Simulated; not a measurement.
Task: an atomisation energy of C₂H₃F₂, SMILES [CH2]C(F)F, with the DFT code, driven from Python. Give the script and its output. Settings (for the species named): MP2, 6-31G* basis, multiplicity 2.

Contents of `c2h3f2.xyz`:
```text
7

C    -0.40020    0.71420   -0.02060
C     0.33830   -0.48910   -0.01570
F     0.45740   -0.93310    1.24240
F    -0.22640   -1.45360   -0.70340
H    -1.07330    0.97620   -0.90130
H    -0.39320    1.45630    0.80310
H     1.35870   -0.33890   -0.45030
```

The script, `tae_c2h3f2.py`:
```python
# -*- coding: utf-8 -*-
"""Atomisation energy of C2H3F2 at the given geometry."""

from collections import Counter

import dft as az


def energy(molecule, charge=0, unpaired=0):
    calc = molecule.calculation().basis(gaussian="6-31G*").correlation("MP2")
    if charge:
        calc = calc.charge(charge)
    if unpaired:
        calc = calc.spin("collinear", total=unpaired)
    return calc.run().report["free_energy_ev"]

geometry = az.Crystal.molecule_from_extxyz("c2h3f2.xyz")

# Hund ground states
unpaired = {"C": 2, "F": 1, "H": 1}
counts = Counter(site.symbol for site in geometry.cartesian_sites)
atom_energy = {s: energy(az.Crystal.molecule().atom(s, (0, 0, 0)), 0, unpaired[s]) for s in counts}
whole = energy(geometry, 0, 1)
for s, e in atom_energy.items():
    print(f"{s:2s} x{counts[s]}  {e:14.5f} eV")
print(f"C2H3F2: {whole:.5f} eV")
split = sum(counts[s] * e for s, e in atom_energy.items()) - whole
print(f"atomisation energy (no zero-point term): {23.060548 * split:.1f} kcal/mol, {split / sum(counts.values()):.3f} eV an atom")
```

Running `python tae_c2h3f2.py` prints:
```text
C  x2     -1026.76650 eV
F  x2     -2707.18652 eV
H  x3       -13.55761 eV
C2H3F2: -7533.90510 eV
atomisation energy (no zero-point term): 584.0 kcal/mol, 3.618 eV an atom
```

584.0 kcal/mol from the electronic energies, without the zero-point term.

What to keep in mind:
- Total energies depend on the basis set; only differences at equal settings carry meaning.
- The geometry is a force-field or estimated start, not a minimum of this method, and the basis set is short of its limit. All parts are taken at fixed geometry, without zero-point energy.
- The run takes the species as open-shell (spin multiplicity 2), which needn't be its ground state.
- In double-zeta sets correlated atomisation energies come out some 10 to 15 % low.
- Finished in 1 s on 1 thread of Arm Neoverse V2 (shared host), peak memory 0.18 GiB.
